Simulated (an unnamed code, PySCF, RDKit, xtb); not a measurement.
# Solving CH2BrSi+, step by step

Given the formula CH2BrSi+ (charge +1) and nothing else, which arrangement of the atoms is the most stable in the gas at 298.15 K, and what are its properties?

Plan: many cheap relaxations first (GFN2-xTB), then density-functional screening, relaxation at r2SCAN-D4/def2-TZVP, vibrations and a final energy. The numbers are computed, not measured.

7 further runs of the same task are left out: 7 set aside as unsound or not needed.

**1. Possible bonding patterns**

All bonding patterns within simple valence rules are listed by program: one Lewis structure each, at most two rings and one unusual centre or charged pair. O–O, O–halogen and N–halogen bonds and N–N–N chains are not drawn. That gives 4 candidates.

| label | SMILES | spin |
| --- | --- | --- |
| c004 | [SiH2]=[C+]Br | singlet |
| c213 | C=[Si+]Br | singlet |
| c341 | [SiH+]=CBr | singlet |
| c674 | [CH+]=[SiH]Br | singlet |

Candidates are built by distance geometry, with a force field where one applies, in up to four conformers (letters a to d). 10 starts with atoms placed at random are added, to find patterns that the rules miss.

**2. First filter: tight binding**

All 14 starts are relaxed the same way. One of them, c908 (atoms placed at random), in full:

The input, start.xyz:

```xyz
5
c908
C      0.106820     0.178850    -1.486380
Br     0.989150     0.386490     1.152740
Si    -0.215160    -1.607910    -0.384690
H      1.165090    -0.397690    -1.456370
H      0.840100     1.811820    -0.461470
```

Started as:

```bash
$ xtb start.xyz --gfn 2 --opt --chrg 1
```

The program printed, shortened:

```text
* xtb version 6.7.1
[...]
          :  # basis functions                  26          :
[...]
          :  # electrons                        16          :
[...]
          :  Hamiltonian                  GFN2-xTB          :
[...]
          :  net charge                          1          :
          :  unpaired electrons                  0          :
[...]
   *** convergence criteria satisfied after 19 iterations ***
[...]
   *** GEOMETRY OPTIMIZATION CONVERGED AFTER 17 ITERATIONS ***
[...]
   *** convergence criteria satisfied after 3 iterations ***
[...]
         ::                     SUMMARY                     ::
         :::::::::::::::::::::::::::::::::::::::::::::::::::::
         :: total energy              -8.458472398475 Eh    ::
         :: gradient norm              0.000421128509 Eh/a0 ::
         :: HOMO-LUMO gap              2.458379817023 eV    ::
         ::.................................................::
         :: SCC energy                -8.506933268302 Eh    ::
         :: -> isotropic ES            0.113085210362 Eh    ::
         :: -> anisotropic ES         -0.004106631431 Eh    ::
         :: -> anisotropic XC         -0.002544343040 Eh    ::
         :: -> dispersion             -0.002478257462 Eh    ::
         :: repulsion energy           0.048460869827 Eh    ::
         :: add. restraining           0.000000000000 Eh    ::
         :: total charge               1.000000000000 e     ::
         :::::::::::::::::::::::::::::::::::::::::::::::::::::
[...]
         8        2.0000           -0.6300448             -17.1444 (HOMO)
         9                         -0.5397010             -14.6860 (LUMO)
[...]
     #   Z          covCN         q      C6AA      α(0)
     1   6 C        3.631    -0.093    22.719     6.862
     2  35 Br       1.626     0.059   183.401    21.836
     3  14 Si       1.591     0.696   173.207    28.010
     4   1 H        0.925     0.169     1.271     1.763
     5   1 H        0.925     0.169     1.271     1.763
[...]
     #   Z sym  total        # sym  WBO       # sym  WBO       # sym  WBO
 ---------------------------------------------------------------------------
     1   6 C    3.898 --     3 Si   1.108     2 Br   0.936     4 H    0.927
                             5 H    0.927
     2  35 Br   1.556 --     1 C    0.936     3 Si   0.595
     3  14 Si   1.766 --     1 C    1.108     2 Br   0.595
     4   1 H    0.971 --     1 C    0.927
     5   1 H    0.971 --     1 C    0.927
 ---------------------------------------------------------------------------
[...]
molecular dipole:
                 x           y           z       tot (Debye)
 q only:       -0.272      -1.120      -1.021
   full:       -0.193      -0.950      -1.256       4.032
molecular quadrupole (traceless):
[...]
          | TOTAL ENERGY               -8.458472398475 Eh   |
          | GRADIENT NORM               0.000421128509 Eh/α |
          | HOMO-LUMO GAP               2.458379817023 eV   |
           -------------------------------------------------
[...]
```

**3. The minima found**

14 of the 14 relaxations converged; 8 ended on a minimum already found. 6 distinct structures remain:

| label | start | SMILES after | spin | energy (kcal/mol) | note |
| --- | --- | --- | --- | --- | --- |
| c213a | drawn and random | C=[Si+]Br | singlet | 0.0 |  |
| c908 | random | [CH2]1[Si][Br]1 ‡ | singlet | 12.9 |  |
| c341a | drawn | [SiH+]=CBr | singlet | 35.1 |  |
| c686 | random | [Si][CH][BrH] ‡ | singlet | 58.0 |  |
| c691 | random and drawn | [SiH2]=[C+]Br | singlet | 62.0 |  |
| c222 | random | [H][H][C]([Si])[Br] ‡ | singlet | 87.3 | loosely bound |

‡ marks the bonded skeleton alone, with all bonds drawn single: no Lewis structure was assigned that passes a check against the bond lengths.

**4. Screening with a density functional**

A choice of the minima (the low ones first, few conformers of a pattern, up to a cap) and the lowest that fell apart get a single point at r2SCAN-D4/def2-SVP on the tight-binding geometry, and one at HF/STO-3G for comparison. The lowest singlets are also tried as triplets at the same geometry (label ending in t). The first, c213a:

The input, input.yaml:

```yaml
crystal:
  periodic: [false, false, false]
  atoms:
    - {symbol: C, position_ang: [-3.583442, -0.979653, 2.065854]}
    - {symbol: Br, position_ang: [-3.040868, -3.155025, -1.087450]}
    - {symbol: Si, position_ang: [-3.337106, -1.954432, 0.647586]}
    - {symbol: H, position_ang: [-4.582107, -0.717655, 2.401716]}
    - {symbol: H, position_ang: [-2.747371, -0.598697, 2.644396]}
basis:
  gaussian: {orbitals: def2-SVP}
total_charge: 1
hamiltonian: {xc: {name: r2SCAN}, dispersion: d4}
scf: {lower_state_search: off}
```

Started as:

```bash
$ dft run input.yaml --threads 2 --pin off --max-ram 4350MiB --events-out events.jsonl --progress --plain --runs-dir runs
```

The program printed, shortened:

```text
Warning: RAYON_NUM_THREADS=2 ignored (pool sized by the plan → 2); use --threads N
Functional definition: r2SCAN
  name "r2SCAN"
[...]
815 factors; their error is unknown
[...]
mean field -78970.06218194 eV, -2902.0962573556 hartree, gradient 7.5e-6 eV, S^2 0.000000; 0 other end points of the search recorded, 0 dependent functions left out
reference -78970.06218913 eV, -2902.0962576199 hartree; 28, 28 occupied and 46, 46 virtual orbitals, 815 factors
Total energy: -78970.08270247 eV, -2902.0970114712 hartree
Checks for a lower state left out: stability, starts, cluster_reference, orbital_swaps, neighbouring_geometries, increment
```

Run time: 0.68 s. Hardware: 2 threads of Intel Xeon Platinum 8488C (Sapphire Rapids), shared host.

Relative energies in kcal/mol, each column from its lowest structure that stays in one piece:

| label | SMILES | spin | GFN2-xTB | HF/STO-3G | r2SCAN-D4/def2-SVP |
| --- | --- | --- | --- | --- | --- |
| c908 | [CH2]1[Si][Br]1 ‡ | singlet | 12.9 | 0.0 | 0.0 |
| c213a | C=[Si+]Br | singlet | 0.0 | 58.8 | 14.2 |
| c213at | C=[Si+]Br | triplet | – | – | 48.0 |
| c908t | [CH2]1[Si][Br]1 ‡ | triplet | – | – | 53.1 |
| c686 | [Si][CH][BrH] ‡ | singlet | 58.0 | 89.4 | 55.0 |
| c341a | [SiH+]=CBr | singlet | 35.1 | 92.7 | 57.8 |
| c686t | [Si][CH][BrH] ‡ | triplet | – | – | 91.1 |
| c222 | [H][H][C]([Si])[Br] ‡ | singlet | 87.3 | 164.8 | 104.9 |

‡ marks the bonded skeleton alone, with all bonds drawn single: no Lewis structure was assigned that passes a check against the bond lengths.

**5. Third filter: density-functional geometries**

3 candidates are relaxed at r2SCAN-D4/def2-TZVP (chosen among the lowest in one piece, with other spins of them). The first, c908:

The input, input.yaml:

```yaml
basis:
  gaussian:
    orbitals: def2-TZVP
crystal:
  periodic: [false, false, false]
  atoms:
    - symbol: C
      position_ang: [0.609142, 0.229788, -0.834672]
    - symbol: Br
      position_ang: [1.211379, 0.015685, 1.063496]
    - symbol: Si
      position_ang: [-0.643143, -1.125956, -0.374412]
    - symbol: H
      position_ang: [1.440884, -0.003052, -1.501648]
    - symbol: H
      position_ang: [0.267737, 1.255095, -0.988934]
total_charge: 1
relax:
  f_tol: 0.003
hamiltonian:
  xc: r2scan
  dispersion: d4
scf:
  lower_state_search: off
```

Started as:

```bash
$ dft run input.yaml --threads 2 --pin off --max-ram 4350MiB --events-out events.jsonl --progress --plain --runs-dir runs
```

The program printed, shortened:

```text
Warning: RAYON_NUM_THREADS=2 ignored (pool sized by the plan → 2); use --threads N
[...]
[... 2 set-up lines as earlier in the session ...]
[...]
896 factors; their error is unknown
[...]
mean field -78982.98440895 eV, -2902.5711404391 hartree, gradient 4.7e-6 eV, S^2 0.000000; 0 other end points of the search recorded, 0 dependent functions left out
[...]
reference -78982.98441849 eV, -2902.5711407899 hartree; 28, 28 occupied and 100, 100 virtual orbitals, 896 factors
relax step   1: F+E_penalty+E_count = -78983.00596875 eV  Δ(F+E_penalty+E_count) = +0.000e0 eV  max|allowed force component| = 1.116e0 eV/Å  Δτ_max = 0.0000 Å  (19 SCF iters, accepted)
[...]
relax step   6: F+E_penalty+E_count = -78983.20414919 eV  Δ(F+E_penalty+E_count) = -1.131e-3 eV  max|allowed force component| = 4.720e-2 eV/Å  Δτ_max = 0.0083 Å  (22 SCF iters, accepted)
[...]
relax step   7: F+E_penalty+E_count = -78983.20426814 eV  Δ(F+E_penalty+E_count) = -1.189e-4 eV  max|allowed force component| = 1.557e-3 eV/Å  Δτ_max = 0.0035 Å  (23 SCF iters, accepted)
Total energy: -78983.20427756 eV, -2902.5792204615 hartree
Atom 0 at     0.597411     0.244742    -0.898512 Å, force    -0.000107    -0.000534     0.001007 eV/Å
Atom 1 at     1.113866    -0.065053     1.039789 Å, force    -0.000646    -0.000154    -0.001062 eV/Å
Atom 2 at    -0.559679    -1.092342    -0.266170 Å, force     0.001508     0.001557    -0.000363 eV/Å
Atom 3 at     1.462174     0.004021    -1.516147 Å, force    -0.000100    -0.000731     0.000075 eV/Å
Atom 4 at     0.272228     1.280192    -0.995129 Å, force    -0.000654    -0.000138     0.000342 eV/Å
Dipole moment:    -0.393868    -0.104953    -0.642472 e Å
Checks for a lower state left out: stability, starts, cluster_reference, orbital_swaps, neighbouring_geometries, increment
```

Run time: 9.9 s. Hardware: 2 threads of Intel Xeon Platinum 8488C (Sapphire Rapids), shared host.

Energy change by step (eV): 0.0000, -0.1923, -0.1966, -0.1970, -0.1928, -0.1982, -0.1983.

After the run. Bond lengths: C1–Br2 2.030 Å, C1–Si3 1.878 Å, Br2–Si3 2.358 Å, C1–H4 1.090 Å, C1–H5 1.090 Å. Angles: C1–Br2–Si3 50.0°, Br2–C1–Si3 74.1°, C1–Si3–Br2 55.9°, Br2–C1–H4 107.8°, Br2–C1–H5 107.8°, Si3–C1–H4 121.5°, Si3–C1–H5 121.5°, H4–C1–H5 113.4°.

**6. The relaxed candidates**

| label | spin | r2SCAN-D4/def2-SVP (kcal/mol) | r2SCAN-D4/def2-TZVP, relaxed (kcal/mol) | time |
| --- | --- | --- | --- | --- |
| c908 | singlet | 0.0 | 0.0 | 9.9 s |
| c213at | triplet | 48.0 | 12.3 | 65 s |
| c213a | singlet | 14.2 | 13.2 | 18 s |

c908: Bond lengths: C1–Br2 2.030 Å, C1–Si3 1.878 Å, Br2–Si3 2.358 Å, C1–H4 1.090 Å, C1–H5 1.090 Å. Angles: C1–Br2–Si3 50.0°, Br2–C1–Si3 74.1°, C1–Si3–Br2 55.9°, Br2–C1–H4 107.8°, Br2–C1–H5 107.8°, Si3–C1–H4 121.5°, Si3–C1–H5 121.5°, H4–C1–H5 113.4°.

c213at: Bond lengths: C1–Si3 1.813 Å, Br2–Si3 2.130 Å, C1–H4 1.089 Å, C1–H5 1.087 Å. Angles: C1–Si3–Br2 120.1°, Si3–C1–H4 121.0°, Si3–C1–H5 121.3°, H4–C1–H5 117.7°.

c213a: Bond lengths: C1–Si3 1.721 Å, Br2–Si3 2.106 Å, C1–H4 1.094 Å, C1–H5 1.094 Å. Angles: C1–Si3–Br2 141.6°, Si3–C1–H4 116.6°, Si3–C1–H5 116.4°, H4–C1–H5 113.8°.

**7. Harmonic analysis of the finalists**

The lowest few in one piece go on as finalists. Harmonic vibrations at r2SCAN-D4/def2-TZVP test each finalist and give the zero-point energy and the thermal terms. The first, c908:

The input, input.yaml:

```yaml
crystal:
  periodic: [false, false, false]
  atoms:
    - symbol: C
      position_ang: [0.597411, 0.244742, -0.898512]
    - symbol: Br
      position_ang: [1.113866, -0.065053, 1.039789]
    - symbol: Si
      position_ang: [-0.559679, -1.092342, -0.266170]
    - symbol: H
      position_ang: [1.462174, 0.004021, -1.516147]
    - symbol: H
      position_ang: [0.272228, 1.280192, -0.995129]
basis:
  gaussian: {orbitals: def2-TZVP}
total_charge: 1
hamiltonian: {xc: r2scan, dispersion: d4}
scf: {lower_state_search: off}
phonons: {}
```

Started as:

```bash
$ dft run input.yaml --threads 2 --pin off --max-ram 4350MiB --events-out events.jsonl --progress --plain --runs-dir runs
```

The program printed, shortened:

```text
Warning: RAYON_NUM_THREADS=2 ignored (pool sized by the plan → 2); use --threads N
[... 2 set-up lines as earlier in the session ...]
[...]
896 factors; their error is unknown
[...]
mean field -78983.18274688 eV, -2902.5784292237 hartree, gradient 4.6e-6 eV, S^2 0.000000; 0 other end points of the search recorded, 0 dependent functions left out
[...]
reference -78983.18275632 eV, -2902.5784295705 hartree; 28, 28 occupied and 100, 100 virtual orbitals, 896 factors
[...]
896 factors; their error is unknown
mean field -78983.18263588 eV, -2902.5784251446 hartree, gradient 3.7e-6 eV, S^2 0.000000; 0 other end points of the search recorded, 0 dependent functions left out
[...]
reference -78983.18264532 eV, -2902.5784254915 hartree; 28, 28 occupied and 100, 100 virtual orbitals, 896 factors
[...]
896 factors; their error is unknown
[...]
reference -78983.18274201 eV, -2902.5784290448 hartree; 28, 28 occupied and 100, 100 virtual orbitals, 896 factors
Total energy: -78983.20426802 eV, -2902.5792201112 hartree
Atom 0 at     0.597411     0.244742    -0.898512 Å, force    -0.000184    -0.000565     0.000943 eV/Å
Atom 1 at     1.113866    -0.065053     1.039789 Å, force    -0.000535    -0.000048    -0.001069 eV/Å
Atom 2 at    -0.559679    -1.092342    -0.266170 Å, force     0.001386     0.001470    -0.000428 eV/Å
Atom 3 at     1.462174     0.004021    -1.516147 Å, force    -0.000075    -0.000701     0.000151 eV/Å
Atom 4 at     0.272228     1.280192    -0.995129 Å, force    -0.000592    -0.000156     0.000403 eV/Å
Dipole moment:    -0.393861    -0.104948    -0.642471 e Å
Vibrations: 317.50 456.69 613.35 697.52 945.35 1067.10 1379.92 3090.10 3185.27 cm⁻¹, zero-point energy 0.728580 eV
Checks for a lower state left out: stability, starts, cluster_reference, orbital_swaps, neighbouring_geometries, increment
```

Run time: 38 s. Hardware: 2 threads of Intel Xeon Platinum 8488C (Sapphire Rapids), shared host.

**8. Zero-point energy and free-energy terms**

At 298.15 K and 1 atm, ideal gas, rigid rotor and harmonic oscillator:

| label | SMILES | spin | point group | lowest mode (cm⁻¹) | zero-point (kcal/mol) | G − E (kcal/mol) |
| --- | --- | --- | --- | --- | --- | --- |
| c908 | [CH2]1[Si][Br]1 ‡ | singlet | Cs | 318 | 16.8 | -0.5 |
| c213at | C=[Si+]Br | triplet | Cs | 183 | 15.6 | -2.7 |
| c213a | C=[Si+]Br | singlet | Cs | 139 | 15.4 | -2.3 |

‡ marks the bonded skeleton alone, with all bonds drawn single: no Lewis structure was assigned that passes a check against the bond lengths.

**9. Last filter: a higher level**

Each finalist gets a single point at CCSD(T)/def2-TZVPP.

c908, CCSD(T)/def2-TZVPP:

The input, input.yaml:

```yaml
basis:
  gaussian:
    orbitals: def2-TZVPP
crystal:
  periodic: [false, false, false]
  atoms:
    - {symbol: C, position_ang: [0.597411, 0.244742, -0.898512]}
    - {symbol: Br, position_ang: [1.113866, -0.065053, 1.039789]}
    - {symbol: Si, position_ang: [-0.559679, -1.092342, -0.266170]}
    - {symbol: H, position_ang: [1.462174, 0.004021, -1.516147]}
    - {symbol: H, position_ang: [0.272228, 1.280192, -0.995129]}
correlation:
  method: ccsd_t
  frozen_orbitals: {Br: 9, H: 0, Si: 5, C: 1}
total_charge: 1
magnetization:
  spin_polarized: false
```

Started as:

```bash
$ dft run input.yaml --threads 2 --pin off --max-ram 4350MiB --events-out events.jsonl --progress --plain --runs-dir runs
```

The program printed, shortened:

```text
Warning: RAYON_NUM_THREADS=2 ignored (pool sized by the plan → 2); use --threads N
Functional definition: HF
  name "HF"
[...]
920 factors; integrals over basis functions are off by at most 7.9e-4 eV
[...]
mean field -78915.59146386 eV, -2900.0944953878 hartree, gradient 8.9e-6 eV, S^2 0.000000; 0 other end points of the search recorded, 0 dependent functions left out
15 core orbitals not correlated: weight in the atoms' cores, before any rotation towards them, 1.000 or more for the frozen orbitals, at most 0.000 for the correlated occupied ones
reference -78915.59146386 eV, -2900.0944953878 hartree; 13, 13 occupied and 121, 121 virtual orbitals, 920 factors
second order -14.21337688 eV of doubles, -0.00000000 eV of singles
cycle   1  -14.40975166 eV  change   -2.0e-1 eV  update   9.5e-2
[...]
cycle  10  -14.90255167 eV  change    3.1e-5 eV  update   1.1e-5
perturbative correction -0.64576631 eV, -0.0237314741 hartree
Total energy: -78931.13978184 eV, -2900.6658855344 hartree
```

Wall time 14 s (2 threads of Intel Xeon Platinum 8488C (Sapphire Rapids), shared host); peak memory 0.92 GiB.

**10. c213at at CCSD(T)/def2-TZVPP**

The input, input.yaml:

```yaml
basis:
  gaussian: {orbitals: def2-TZVPP}
crystal:
  periodic: [false, false, false]
  atoms:
    - {symbol: C, position_ang: [-3.505672, -1.023266, 1.993504]}
    - {symbol: Br, position_ang: [-3.614890, -2.986946, -0.805483]}
    - {symbol: Si, position_ang: [-2.579914, -1.877009, 0.689508]}
    - {symbol: H, position_ang: [-4.593160, -1.066397, 2.028693]}
    - {symbol: H, position_ang: [-2.997258, -0.451844, 2.765880]}
magnetization: {spin_polarized: true, initial_magnetization: 2}
correlation: {method: ccsd_t, frozen_orbitals: {Br: 9, H: 0, Si: 5, C: 1}}
scf: {omitted_lower_state_checks: [cluster_reference]}
total_charge: 1
```

Started as:

```bash
$ dft run input.yaml --threads 2 --pin off --max-ram 4350MiB --events-out events.jsonl --progress --plain --runs-dir runs
```

The program printed, shortened:

```text
Warning: RAYON_NUM_THREADS=2 ignored (pool sized by the plan → 2); use --threads N
[... 2 set-up lines as earlier in the session ...]
[...]
920 factors; integrals over basis functions are off by at most 1.1e-3 eV
[...]
mean field -78915.70699504 eV, -2900.0987410805 hartree, gradient 6.4e-6 eV, S^2 2.016494; 0 other end points of the search recorded, 0 dependent functions left out
15 core orbitals not correlated: weight in the atoms' cores, before any rotation towards them, 1.000 or more for the frozen orbitals, at most 0.000 for the correlated occupied ones
reference -78915.70699504 eV, -2900.0987410805 hartree; 14, 12 occupied and 120, 122 virtual orbitals, 920 factors
second order -13.08949106 eV of doubles, -0.00000000 eV of singles
cycle   1  -13.44753311 eV  change   -3.6e-1 eV  update   8.5e-2
[...]
cycle  12  -13.87131901 eV  change    1.9e-6 eV  update   1.1e-5
perturbative correction -0.55442366 eV, -0.0203746938 hartree
Total energy: -78930.13273772 eV, -2900.6288773456 hartree
Checks for a lower state left out: cluster_reference
```

It took 51 s on 2 threads of Intel Xeon Platinum 8488C (Sapphire Rapids), shared host; peak memory 2.2 GiB.

For c213a the log finds that unrestricted Hartree-Fock orbitals lie lower, a sign to watch the closed-shell reference there.

**11. Free energies and the winner**

Energies in kcal/mol from c908; G adds the thermal terms to the CCSD(T)/def2-TZVPP energy. The columns left of the relaxed level are at the tight-binding geometries.

| label | SMILES | spin | r2SCAN-D4/def2-SVP | r2SCAN-D4/def2-TZVP | HF/def2-TZVPP | MP2/def2-TZVPP | CCSD(T)/def2-TZVPP | G | share at equilibrium | T1 |
| --- | --- | --- | --- | --- | --- | --- | --- | --- | --- | --- |
| c908 | [CH2]1[Si][Br]1 ‡ | singlet | 0.0 | 0.0 | 0.0 | 0.0 | 0.0 | 0.0 | 100.0 % | 0.012 |
| c213a | C=[Si+]Br | singlet | 14.2 | 13.2 | 20.4 | 17.3 | 15.0 | 13.2 | < 0.1 % | 0.018 |
| c213at | C=[Si+]Br | triplet | 48.0 | 12.3 | -2.7 | 23.3 | 23.2 | 21.0 | < 0.1 % | 0.016 |

‡ marks the bonded skeleton alone, with all bonds drawn single: no Lewis structure was assigned that passes a check against the bond lengths.

Lowest found: c908, `[CH2]1[Si][Br]1` ‡, a singlet of point group Cs. Bond lengths: C1–Br2 2.030 Å, C1–Si3 1.878 Å, Br2–Si3 2.358 Å, C1–H4 1.090 Å, C1–H5 1.090 Å. Angles: C1–Br2–Si3 50.0°, Br2–C1–Si3 74.1°, C1–Si3–Br2 55.9°, Br2–C1–H4 107.8°, Br2–C1–H5 107.8°, Si3–C1–H4 121.5°, Si3–C1–H5 121.5°, H4–C1–H5 113.4°.

```xyz
5

C     0.5974    0.2447   -0.8985
Br    1.1139   -0.0651    1.0398
Si   -0.5597   -1.0923   -0.2662
H     1.4622    0.0040   -1.5161
H     0.2722    1.2802   -0.9951
```

‡ marks the bonded skeleton alone, with all bonds drawn single: no Lewis structure was assigned that passes a check against the bond lengths.

(Continued in part 2 of 2.)
